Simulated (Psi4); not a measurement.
# CH2BCl2 (SMILES [CH2]B(Cl)Cl), step by step, part 2 of 2

Psi4 1.11. The steps go on from the part before.

## Step 3: The harmonic vibrations at UHF/6-31G(d) (density fitting, Cartesian functions) (run 2)

File job.dat:

```
memory 1600 mb

molecule system {
  0 2
  C
  B 1 1.527766
  Cl 2 1.76431 1 120.73813
  Cl 2 1.764314 1 120.73682 3 -179.70457
  H 1 1.075708 2 121.92853 3 -0.16329
  H 1 1.075708 5 116.14428 2 179.99398
  symmetry c1
}

set {
  basis 6-31G*
  reference uhf
  t 298.15
  rotational_symmetry_number 2
}

e_tot, wfn = frequencies("scf", return_wfn=True)
```

On the command line:

```bash
psi4 job.dat job.out -n 1
```

job.out, cut to the lines that bear on the results:

```text
[...]
  Running in c1 symmetry.
[...]
  Nuclear repulsion =  168.549667263370992
[...]
  Multiplicity = 2
[...]
  Nalpha       = 24
  Nbeta        = 23
[...]
    Number of basis functions: 72
[...]
   @DF-UHF iter   1:  -982.69109576559413   -5.88224e-01   3.41318e-03 ADIIS/DIIS
[...]
  -Total Gradient:
     Atom            X                  Y                   Z
    ------   -----------------  -----------------  -----------------
       1       -0.000148729996    -0.000000489533    -0.000080368028
       2        0.000399091705    -0.000000280866     0.000026251999
       3       -0.000126277255     0.000030994097    -0.000000810093
       4       -0.000124568604    -0.000030649224    -0.000001178633
       5        0.000001543326    -0.000004766863     0.000027625971
       6       -0.000001059177     0.000005192375     0.000028478779
[...]
   @DF-UHF iter  14:  -982.73902614479084    2.27374e-13   4.21797e-09 DIIS
[...]
   @S^2 Observed:                7.575268244E-01
[...]
  @DF-UHF Final Energy:  -982.73902614479084
   => Energetics <=
    Nuclear Repulsion Energy =            168.5496672633709920
    One-Electron Energy =               -1691.2183843651509960
    Two-Electron Energy =                 539.9296909569891341
    Total Energy =                       -982.7390261447908415
  UHF NO Occupations:
  HONO-2 :   22  A 1.9993146
  HONO-1 :   23  A 1.9975069
[...]
  ==> Harmonic Vibrational Analysis <==
[...]
  Freq [cm^-1]                 290.5817            302.4929            305.7548
[...]
  Freq [cm^-1]                 463.4760            580.8400            780.2706
[...]
  Freq [cm^-1]                 826.4063           1103.1664           1231.3588
[...]
  Freq [cm^-1]                1592.0049           3328.4316           3421.2524
[...]
  Total E_0, Enthalpy at 0 [K]                                                         -982.70661685 [Eh]
[...]
  Total H, Enthalpy at  298.15 [K]                                                     -982.70095647 [Eh]
[...]
  Total G, Gibbs energy at  298.15 [K]                                                 -982.73515879 [Eh]
[...]
```

Standard output:

```text
Warning: used thermodynamics relations inappropriate for low-frequency modes: ['290.5817' '302.4929' '305.7548' '463.4760' '580.8400']
```

Wall time 53 s (1 thread of AMD EPYC 9R14 (Zen 4), shared host); peak memory 0.45 GiB.

## Step 4: The energy at UCCSD(T)/cc-pVDZ (run 3)

File ch2bcl2.xyz:

```xyz
6
CH2BCl2
C     -0.096429     0.876736    -0.053512
B      0.068280    -0.639188     0.040911
Cl     1.118238    -1.357784     1.263203
Cl    -0.781220    -1.709766    -1.074892
H      0.413818     1.547178     0.615295
H     -0.729427     1.335247    -0.792585
```

File ch2bcl2.py:

```python
import psi4

psi4.set_memory(1600000000)
psi4.set_num_threads(1)
psi4.core.set_output_file('ch2bcl2.out', False)

with open('ch2bcl2.xyz') as f:
    atoms = ''.join(f.readlines()[2:])
m = psi4.geometry('0 2\n' + atoms + '')

psi4.set_options({
    'basis': 'cc-pVDZ',
    'reference': 'uhf',
    'scf_type': 'pk',
    'freeze_core': True,
})

E, wfn = psi4.energy("ccsd(t)", molecule=m, return_wfn=True)
print(f'ccsd(t) energy: {E:.10f} Eh')
for k, v in sorted(psi4.core.scalar_variables().items()):
    print(f'{k:45s} {v:18.10f}')
```

On the command line:

```bash
python ch2bcl2.py
```

ch2bcl2.out, cut to the lines that bear on the results:

```text
[...]
  Running in c1 symmetry.
[...]
  Nuclear repulsion =  168.549659819886983
[...]
  Multiplicity = 2
[...]
  Nalpha       = 24
  Nbeta        = 23
[...]
    Number of basis functions: 74
[...]
   @UHF iter   1:  -982.73780902075964   -5.65133e-01   3.35356e-03 ADIIS/DIIS
[...]
   @UHF iter  13:  -982.79021842110399   -8.98126e-12   9.97429e-09 DIIS
[...]
   @S^2 Observed:                7.577016367E-01
[...]
    Orbital Energies [Eh]
    ---------------------
    Alpha Occupied:
       1A   -104.835586     2A   -104.835585     3A    -11.269645
       4A    -10.564095     5A    -10.564069     6A     -8.031091
       7A     -8.031089     8A     -8.029494     9A     -8.029493
      10A     -8.028396    11A     -8.028394    12A     -7.718265
      13A     -1.142648    14A     -1.097306    15A     -0.985402
      16A     -0.685915    17A     -0.630972    18A     -0.587736
      19A     -0.544759    20A     -0.529003    21A     -0.469712
      22A     -0.468083    23A     -0.450466    24A     -0.412008
    Alpha Virtual:
      25A      0.130346    26A      0.195415    27A      0.228310
[...]
  @UHF Final Energy:  -982.79021842110399
   => Energetics <=
    Nuclear Repulsion Energy =            168.5496598198869833
    One-Electron Energy =               -1691.3341782499237524
    Two-Electron Energy =                 539.9943000089327825
    Total Energy =                       -982.7902184211039867
  UHF NO Occupations:
  HONO-2 :   22  A 1.9993931
  HONO-1 :   23  A 1.9973958
[...]
 Multipole Moments:
 ------------------------------------------------------------------------------------
     Multipole            Electronic (a.u.)      Nuclear  (a.u.)        Total (a.u.)
 ------------------------------------------------------------------------------------
 L = 1.  Multiply by 2.5417464519 to convert [e a0] to [Debye]
 Dipole X            :          0.4735276           -0.5635551           -0.0900275
 Dipole Y            :         -4.3451439            5.1536275            0.8084835
 Dipole Z            :          0.2695174           -0.3180797           -0.0485622
 Magnitude           :                                                    0.8149288
[...]
      * MP2 total energy                      = -983.251005456897133
[...]
      * CCSD total energy                     = -983.294607942890138
[...]
      * CCSD(T) total energy                     = -983.307810478098645
```

Wall time 43 s (1 thread of AMD EPYC 9R14 (Zen 4), shared host); peak memory 0.41 GiB.

## Step 5: What came out

This closing draws on all 2 parts.

| quantity | value |
| --- | --- |
| run 1, UHF/6-31G*: total energy at the end | -982.73903 Eh |
| run 1, UHF/6-31G*: dipole moment | 2.22 D |
| run 1, UHF/6-31G*: HOMO energy (highest over α and β) | -11.26 eV |
| run 1, UHF/6-31G*: LUMO energy (lowest over α and β) | 0.80 eV |
| run 1, UHF/6-31G*: ⟨S²⟩ | 0.758 |
| run 2, UHF/6-31G*: lowest harmonic wavenumber | 291 cm⁻¹ |
| run 2, UHF/6-31G*: highest harmonic wavenumber | 3421 cm⁻¹ |
| run 2, UHF/6-31G*: zero-point energy | 85.1 kJ/mol |
| run 2, UHF/6-31G*: ideal-gas entropy at 298.15 K (symmetry number 2 as used) | 72.0 cal/(mol K) |
| run 3, UCCSD(T)/cc-pVDZ: total energy | -983.30781 Eh |
| run 3, UCCSD(T)/cc-pVDZ: HOMO energy (Hartree–Fock orbitals) (highest over α and β) | -11.21 eV |
| run 3, UCCSD(T)/cc-pVDZ: LUMO energy (Hartree–Fock orbitals) (lowest over α and β) | 0.69 eV |
| run 3, UCCSD(T)/cc-pVDZ: correlation energy (12 core orbitals frozen) | -517.6 mEh |
| run 3, UCCSD(T)/cc-pVDZ: (T) correction | -13.20 mEh |
| run 3, UCCSD(T)/cc-pVDZ: ⟨S²⟩ of the reference determinant | 0.758 |
| run 3, UCCSD(T)/cc-pVDZ: T1 diagnostic | 0.019 |

What this shows: The optimisation (run 1, UHF/6-31G*) took 5 steps and changed the energy by -0.038 eV. All 12 modes (run 2, UHF/6-31G*) are real, so the shape is a minimum at this level. The triples (run 3, UCCSD(T)/cc-pVDZ) make up 2.6 % of the correlation energy.
